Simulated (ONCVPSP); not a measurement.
**Germanium: generating and testing an ONCV potential**

Aim: build the potential from the settings below, then test how well it stands in for the atom: other configurations, scattering, ghost states and the plane-wave cutoff that it needs.

The numbers are computed with ONCVPSP 4.0.1 (PBE, scalar-relativistic, spin-unpolarised reference atom).

## Step 1: Settings

Typed settings, in words:

| Property | Result |
| --- | --- |
| element | germanium (Ge, Z = 32) |
| type | optimised norm-conserving Vanderbilt (ONCV) |
| frozen core | [Ar] |
| valence charge | 14 |
| reference configuration | 3d10 4s1.75 4p2.25 |
| partial waves | 4s: rc 1.85 bohr, ncon 4, nbas 8, qcut 3.5 1/bohr, 2 projectors, debl 3.5 Ha; 4p: rc 1.95 bohr, ncon 5, nbas 10, qcut 3.9 1/bohr, 2 projectors, debl 0.7 Ha; 3d: rc 1.00 bohr, ncon 5, nbas 9, qcut 18.1 1/bohr, 2 projectors, debl 3.1 Ha |
| local potential | polynomial inside 0.90 bohr (lpopt 5, dvloc0 6 Ha) |
| core correction | polynomial model core, fcfact 0.55 |

The nodes and maxima of the atom's own shells, from an earlier all-electron run, set the scale for the radii.

All-electron outer shells of the reference configuration (PBE, scalar-relativistic, ld1.x):

| shell | level (eV) | outermost node (bohr) | outermost maximum (bohr) |
| --- | --- | --- | --- |
| 3s | -168.95 | 0.26 | 0.54 |
| 3p | -116.08 | 0.23 | 0.54 |
| 3d | -29.76 | – | 0.50 |
| 4s | -11.98 | 0.77 | 1.73 |
| 4p | -4.07 | 0.82 | 2.19 |

## Step 2: The generation run

File Ge.dat:

```
# ATOM AND REFERENCE CONFIGURATION
# atsym  z   nc   nv     iexc    psfile
  Ge 32.00    5    3        4      upf
#
#   n    l    f
    1    0    2.00
    2    0    2.00
    2    1    6.00
    3    0    2.00
    3    1    6.00
    3    2   10.00
    4    0    1.75
    4    1    2.25
#
# PSEUDOPOTENTIAL AND OPTIMIZATION
# lmax
    2
#
#   l,   rc,      ep,       ncon, nbas, qcut
    0    1.85    0.00    4    8    3.50
    1    1.95    0.00    5   10    3.90
    2    1.00    0.00    5    9   18.10
#
# LOCAL POTENTIAL
# lloc, lpopt,  rc(5),   dvloc0
    4    5    0.90    6.00
#
# VANDERBILT-KLEINMAN-BYLANDER PROJECTORs
# l, nproj, debl
    0    2    3.50
    1    2    0.70
    2    2    3.10
#
# MODEL CORE CHARGE
# icmod, fcfact, rcfact
    1    0.55    0.00
#
# LOG DERIVATIVE ANALYSIS
# epsh1, epsh2, depsh
   -3.00    5.00    0.02
#
# OUTPUT GRID
# rlmax, drl
    6.00    0.01
#
# TEST CONFIGURATIONS
# ncnf
    4
# nvcnf
#   n    l    f
    3
    3    2   10.00
    4    0    2.00
    4    1    2.00
#
    3
    3    2   10.00
    4    0    2.00
    4    1    1.00
#
    3
    3    2   10.00
    4    0    2.00
    4    1    0.00
#
    3
    3    2   10.00
    4    0    0.00
    4    1    0.00
#
```

Started as:

```
$ oncvpsp.x < Ge.dat > Ge.out
```

What the program wrote to Ge.out (without the consistency checks and plot data):

```text
ONCVPSP  (Optimized Norm-Conservinng Vanderbilt PSeudopotential)
scalar-relativistic version 4.0.1

#   n    l    f        energy (Ha)
    1    0    2.00    -4.0283287E+02
    2    0    2.00    -5.0428961E+01
    2    1    6.00    -4.4068291E+01
    3    0    2.00    -6.2088912E+00
    3    1    6.00    -4.2658939E+00
    3    2   10.00    -1.0936218E+00
    4    0    1.75    -4.4030782E-01
    4    1    2.25    -1.4974021E-01

Reference configufation results
  iterations    27
  all-electron total energy (Ha)   -2.09876084D+03

Begin loop to  construct optimized pseudo wave functions
and semi-local pseudopoentials for all angular momenta

   Wellstate for l =  0  n =  6
     eigenvalue =   3.0597
     asymptotic potential =   3.5597
     half-point radius =  3.2054

Calculating optimized projector #   1

 for l=   0

    Fraction of norm inside rc  0.422201
    Optimizing pswf for qcut=   3.51 a_B^-1,  ecut=   6.14 Ha
    Residual kinetic energy error=  3.52D-03 Ha

    Energy error per electron        Cutoff
         Ha          eV             Ha
         0.01000     0.27211        4.84
         0.00100     0.02721       14.08
         0.00010     0.00272       46.56
         0.00001     0.00027       54.59

Calculating optimized projector #   2

 for l=   0

    Fraction of norm inside rc  0.117317
    Optimizing pswf for qcut=   3.51 a_B^-1,  ecut=   6.14 Ha
    Residual kinetic energy error=  1.11D-01 Ha

    Energy error per electron        Cutoff
         Ha          eV             Ha
         0.01000     0.27211       13.12
         0.00100     0.02721       47.32
         0.00010     0.00272       64.19
         0.00001     0.00027       71.95

   Wellstate for l =  1  n =  5
     eigenvalue =   0.5503
     asymptotic potential =   1.0503
     half-point radius =  4.9412

Calculating optimized projector #   1

 for l=   1

    Fraction of norm inside rc  0.237533
    Optimizing pswf for qcut=   3.90 a_B^-1,  ecut=   7.61 Ha
    Residual kinetic energy error=  4.81D-04 Ha

    Energy error per electron        Cutoff
         Ha          eV             Ha
         0.01000     0.27211        1.87
         0.00100     0.02721        6.35
         0.00010     0.00272       18.00
         0.00001     0.00027       76.88

Calculating optimized projector #   2

 for l=   1

    Fraction of norm inside rc  0.183050
    Optimizing pswf for qcut=   3.90 a_B^-1,  ecut=   7.61 Ha
    Residual kinetic energy error=  9.69D-04 Ha

    Energy error per electron        Cutoff
         Ha          eV             Ha
         0.01000     0.27211        2.58
         0.00100     0.02721        7.55
         0.00010     0.00272       62.78
         0.00001     0.00027      107.20

   Wellstate for l =  2  n =  5
     eigenvalue =   2.0064
     asymptotic potential =   2.5064
     half-point radius =  3.2818

Calculating optimized projector #   1

 for l=   2

    Fraction of norm inside rc  0.798075
    Optimizing pswf for qcut=  18.09 a_B^-1,  ecut= 163.66 Ha
    Residual kinetic energy error=  6.65D-07 Ha

    Energy error per electron        Cutoff
         Ha          eV             Ha
         0.01000     0.27211      105.51
         0.00100     0.02721      124.34
         0.00010     0.00272      139.31
         0.00001     0.00027      150.95

Calculating optimized projector #   2

 for l=   2

    Fraction of norm inside rc  0.042692
    Optimizing pswf for qcut=  18.09 a_B^-1,  ecut= 163.66 Ha
    Residual kinetic energy error=  6.71D-07 Ha

    Energy error per electron        Cutoff
         Ha          eV             Ha
         0.01000     0.27211       90.11
         0.00100     0.02721      114.55
         0.00010     0.00272      133.78
         0.00001     0.00027      148.62

Construct Vanderbilt / Kleinmman-Bylander projectors

B matrix Hermiticity error, ll=   0
   1   2   -2.2687E-04

  Orthonormal projector coefficients  1.0471E+01  1.7680E+00

B matrix Hermiticity error, ll=   1
   1   2    2.6511E-05

  Orthonormal projector coefficients  6.3284E+00  1.8746E+00

B matrix Hermiticity error, ll=   2
   1   2   -4.0981E-04

  Orthonormal projector coefficients -2.7859E+01 -7.8294E+00

Model core correction analysis
  based on d2Exc/dn_idn_j

d2excae - all-electron derivatives

   -3.331348D-02   -5.435206D-03   -2.237533D-03
   -5.845419D-03   -1.729284D-02   -7.973584D-03
   -2.605893D-03   -9.267226D-03   -4.446751D-03

d2excps - pseudofunction derivatives with no core correction

   -5.332342D-02   -6.210902D-03   -2.256788D-03
   -6.629520D-03   -1.822559D-02   -8.498155D-03
   -2.632873D-03   -9.820146D-03   -4.715069D-03

rms 2nd derivative error    6.692765E-03

Polynomial model core charge

d2excps - pseudofunction derivatives with core correction

   -3.784721D-02   -5.283006D-03   -1.997297D-03
   -5.693084D-03   -1.694899D-02   -7.953487D-03
   -2.365547D-03   -9.247205D-03   -4.460087D-03

rms 2nd derivative error    1.521540E-03

Pseudoatom total energy  -93.324505

Diagnostic tests using Vanderbilt-Kleinman-Bylander pseudopotentials
  1 or more projectors used as specified by nproj input data

   l    rcore       rmatch      e in        delta e   norm test  slope test

   0   1.8521509   1.9083862  -0.4403078  -0.0000024   1.0000213   1.0000389
   0   1.8521509   1.9083862   3.0596922   0.0000416   0.9999433   0.9999433

   1   1.9546014   2.0139473  -0.1497402   0.0000004   1.0000201   1.0000085
   1   1.9546014   2.0139473   0.5502598   0.0000031   1.0001083   1.0001083

   2   1.0001943   1.0305623  -1.0936218  -0.0000188   1.0002126   1.0002408
   2   1.0001943   1.0305623   2.0063782   0.0000442   1.0004295   1.0004295

 Testing for bound ghosts
   n   l    E NL Schr. Eq   E Basis Diag.   E Cutoff

   1   0       -0.440310       -0.437294     76.06

   2   1       -0.149740       -0.134466    130.34

   3   2       -1.093641       -1.090974    443.35

 Testing for highly-localized positive-energy ghosts
       l    <radius>/rc     E Basis Diag.   E Cutoff

       0        0.258325        2.427199     76.06  WARNING - GHOST(+)

Test configuration 0

   n   l     f        eae           eps        diff
   1   0  2.0000 -402.83286882
   2   0  2.0000  -50.42896074
   2   1  6.0000  -44.06829062
   3   0  2.0000   -6.20889122
   3   1  6.0000   -4.26589390
   3   2 10.0000   -1.09362178   -1.09364054   -1.88D-05
   4   0  1.7500   -0.44030782   -0.44031020   -2.38D-06
   4   1  2.2500   -0.14974021   -0.14973983    3.85D-07

    Total energies and differences
      AE_ref= -2.09876084D+03  AE_tst= -2.09876084D+03  dif=  0.00D+00
      PS_ref= -9.33245049D+01  PS_tst= -9.33245049D+01  dif= -1.14D-13
      PSP excitation error=  1.14D-13

Test configuration 1

   n   l     f        eae           eps        diff
   1   0  2.0000 -402.81570560
   2   0  2.0000  -50.41248757
   2   1  6.0000  -44.05181077
   3   0  2.0000   -6.19192659
   3   1  6.0000   -4.24897334
   3   2 10.0000   -1.07715362   -1.07684851    3.05D-04
   4   0  2.0000   -0.43112376   -0.43106698    5.68D-05
   4   1  2.0000   -0.14315416   -0.14316335   -9.18D-06

    Total energies and differences
      AE_ref= -2.09876084D+03  AE_tst= -2.09883316D+03  dif= -7.23D-02
      PS_ref= -9.33245049D+01  PS_tst= -9.33968163D+01  dif= -7.23D-02
      PSP excitation error= -1.52D-06

Test configuration 2

   n   l     f        eae           eps        diff
   1   0  2.0000 -403.15060002
   2   0  2.0000  -50.74465659
   2   1  6.0000  -44.38432619
   3   0  2.0000   -6.52362329
   3   1  6.0000   -4.58069972
   3   2 10.0000   -1.40818962   -1.40583851    2.35D-03
   4   0  2.0000   -0.72980429   -0.72975313    5.12D-05
   4   1  1.0000   -0.41315242   -0.41320316   -5.07D-05

    Total energies and differences
      AE_ref= -2.09876084D+03  AE_tst= -2.09855959D+03  dif=  2.01D-01
      PS_ref= -9.33245049D+01  PS_tst= -9.31231859D+01  dif=  2.01D-01
      PSP excitation error= -6.18D-05

Test configuration 3

   n   l     f        eae           eps        diff
   1   0  2.0000 -403.55957955
   2   0  2.0000  -51.14734444
   2   1  6.0000  -44.78776752
   3   0  2.0000   -6.92516083
   3   1  6.0000   -4.98220147
   3   2 10.0000   -1.80786425   -1.80176530    6.10D-03
   4   0  2.0000   -1.07491036   -1.07501795   -1.08D-04

    Total energies and differences
      AE_ref= -2.09876084D+03  AE_tst= -2.09799220D+03  dif=  7.69D-01
      PS_ref= -9.33245049D+01  PS_tst= -9.25556116D+01  dif=  7.69D-01
      PSP excitation error= -2.53D-04

Test configuration 4

psatom: WARNING lschvkbb convergence error n,l,iter=   2   1   4
ea(ii),et,emin,emax -1.624390E-01 -1.786829E-01 -1.786829E-01 -1.786829E-01
run_config: WARNING for fully non-local PS atom, stg. 1
 WARNING no output for configuration 5
```

Run time: 3 s. Hardware: 1 thread, shared host.

Partial waves on a coarse radial grid (AE all-electron, PS pseudo):

| r (bohr) | 4p AE | 4p PS |
| --- | --- | --- |
| 0.098 | 0.1475 | 0.0025 |
| 0.195 | 0.0544 | 0.0104 |
| 0.292 | -0.1173 | 0.0240 |
| 0.390 | -0.2256 | 0.0434 |
| 0.488 | -0.2483 | 0.0677 |
| 0.585 | -0.2085 | 0.0961 |
| 0.682 | -0.1329 | 0.1290 |
| 0.780 | -0.0400 | 0.1671 |
| 0.878 | 0.0570 | 0.2095 |
| 0.975 | 0.1495 | 0.2537 |
| 1.072 | 0.2347 | 0.2990 |
| 1.170 | 0.3116 | 0.3453 |
| 1.268 | 0.3787 | 0.3925 |
| 1.365 | 0.4354 | 0.4391 |
| 1.463 | 0.4836 | 0.4836 |
| 1.560 | 0.5229 | 0.5224 |
| 1.658 | 0.5549 | 0.5547 |
| 1.755 | 0.5797 | 0.5797 |
| 1.852 | 0.5983 | 0.5983 |
| 1.950 | 0.6116 | 0.6116 |
| 2.047 | 0.6199 | 0.6199 |
| 2.145 | 0.6240 | 0.6239 |
| 2.242 | 0.6243 | 0.6243 |
| 2.340 | 0.6214 | 0.6214 |
| 2.438 | 0.6157 | 0.6157 |
| 2.535 | 0.6078 | 0.6078 |

Densities times 4π (e/bohr³); a dash where the program caps the true core:

```
r (bohr)  pseudo valence  true core  model core
   0.098           2.366          –       57.43
   0.292           60.82      185.3        53.8
   0.488           65.76      62.73       40.51
   0.682           25.94      26.16       21.96
   0.878           10.21      8.005       7.925
   1.072           4.561      2.238       2.238
   1.268           2.303     0.5976      0.5976
   1.463           1.386     0.1598      0.1598
   1.658          0.9405    0.04297     0.04297
   1.852          0.6734    0.01172     0.01172
   2.047          0.4937   0.003217    0.003217
   2.242          0.3657  0.0008904   0.0008904
   2.438          0.2713  0.0002472   0.0002472
```

## Step 3: The configuration tests of the same run

1 test gave no usable energy difference (3d10 4s0 4p0).

Excitation and ionisation energies from 3d10 4s1.75 4p2.25, with the error of the potential.

| valence configuration | charge | ΔE all-electron (eV) | error AE − PS (meV) |
| --- | --- | --- | --- |
| 3d10 4s2 4p2 | 0 | -1.968 | 0.0 |
| 3d10 4s2 4p1 | +1 | 5.476 | -1.7 |
| 3d10 4s2 4p0 | +2 | 20.916 | -6.9 |

## Step 4: Scattering by logarithmic derivatives

Taken from the files of the generation run. The phase is arctan(r·R′/R) of the radial function R, unwrapped, with energies in Ha. A pole is an energy at which the radial function vanishes at the test radius. The pseudo phase is shifted by a multiple of π to meet the all-electron one at the reference energy. Levels narrower than the energy grid can be missing from the poles. The last column is the largest difference on the grid between −0.5 and +0.5 Ha.

| channel | radius (bohr) | reference (Ha) | poles AE | poles PS | window around the reference with phases within 0.05 rad (Ha) | largest difference near zero (rad) |
| --- | --- | --- | --- | --- | --- | --- |
| s | 1.87 | -0.44 | 1.44 | 1.43, 2.44 | below 2.4 | 0.001 |
| p | 1.98 | -0.15 | 1.84 | 1.83, 4.46 | below 3.0 | 0.000 |
| d | 1.01 | -1.09 | 0.40 | 0.40 | the whole range | 0.000 |

Phases (rad) along the scan:

```
E (Ha)    s AE    s PS    d AE    d PS
 -2.98   1.213   1.210   0.450   0.451
 -2.54   1.148   1.146   0.098   0.099
 -2.10   1.045   1.042  -0.366  -0.366
 -1.66   0.852   0.849  -0.797  -0.797
 -1.22   0.423   0.420  -1.097  -1.097
 -0.78  -0.395  -0.395  -1.290  -1.290
 -0.34  -1.006  -1.006  -1.422  -1.422
  0.10  -1.278  -1.279  -1.517  -1.517
  0.54  -1.417  -1.418  -1.593  -1.593
  0.98  -1.504  -1.506  -1.657  -1.656
  1.42  -1.568  -1.570  -1.714  -1.714
  1.86  -1.622  -1.625  -1.768  -1.768
  2.30  -1.675  -1.683  -1.824  -1.824
  2.74  -1.736  -4.876  -1.883  -1.883
  3.18  -1.815  -4.956  -1.949  -1.949
  3.62  -1.940  -5.079  -2.026  -2.026
  4.06  -2.195  -5.321  -2.121  -2.121
  4.50  -2.854  -5.927  -2.242  -2.241
  4.94  -3.804  -6.872  -2.402  -2.400
```

## Step 5: Convergence and ghost test

Read off the output, the cutoffs (Ha) at which the residual kinetic energy of the hardest occupied pseudo-wave falls to 1 and 0.1 mHa per electron: 124 Ha and 139 Ha.

The program's own ghost test: no bound ghost flagged; GHOST(+) flagged for s at 66.0 eV.

Cutoff (Ha) at which the first wave of each channel reaches a given error (Ha per electron):

| error | s | p | d |
| --- | --- | --- | --- |
| 1.0e-02 | 4.8 | 1.9 | 105.5 |
| 3.2e-03 | 6.4 | 2.8 | 115.4 |
| 1.0e-03 | 14.1 | 6.4 | 124.3 |
| 3.2e-04 | 39.2 | 8.6 | 132.3 |
| 1.0e-04 | 46.6 | 18.0 | 139.3 |
| 3.2e-05 | 51.0 | 49.6 | 145.6 |
| 1.0e-05 | 54.6 | 76.9 | 151.0 |

## Step 6: Outcome

```
                                                quantity                                         value
  cutoffs for 1 and 0.1 mHa per electron, occupied waves                             124 Ha and 139 Ha
                                            bound ghosts                                    none found
                                          GHOST(+) flags                                    s at 66 eV
                            largest test error (AE − PS)  -6.9 meV, for 3d10 4s2 4p0 (1 test unsolved)
largest phase difference near zero energy, channels read                                     0.001 rad
 rms error of d²Exc/dn², without and with the model core                             6.69 and 1.52 mHa
```

**Reading.** By total energies transferability is good where solved: the largest error is 6.9 meV on 20.9 eV, for 3d10 4s2 4p0. Of the tests 1 gave no usable energy difference, which is a warning in itself. The potential is very hard: the looser tolerance needs 124 Ha. At the looser tolerance the 3d wave is the slowest; 4s needs 14 Ha. The program's ghost test flags no bound state. Near zero energy the phases of the channels with partial waves agree within 0.001 rad. The program also flags highly localised states, GHOST(+) (s). These are tests on the free atom; a crystal test is still owed.
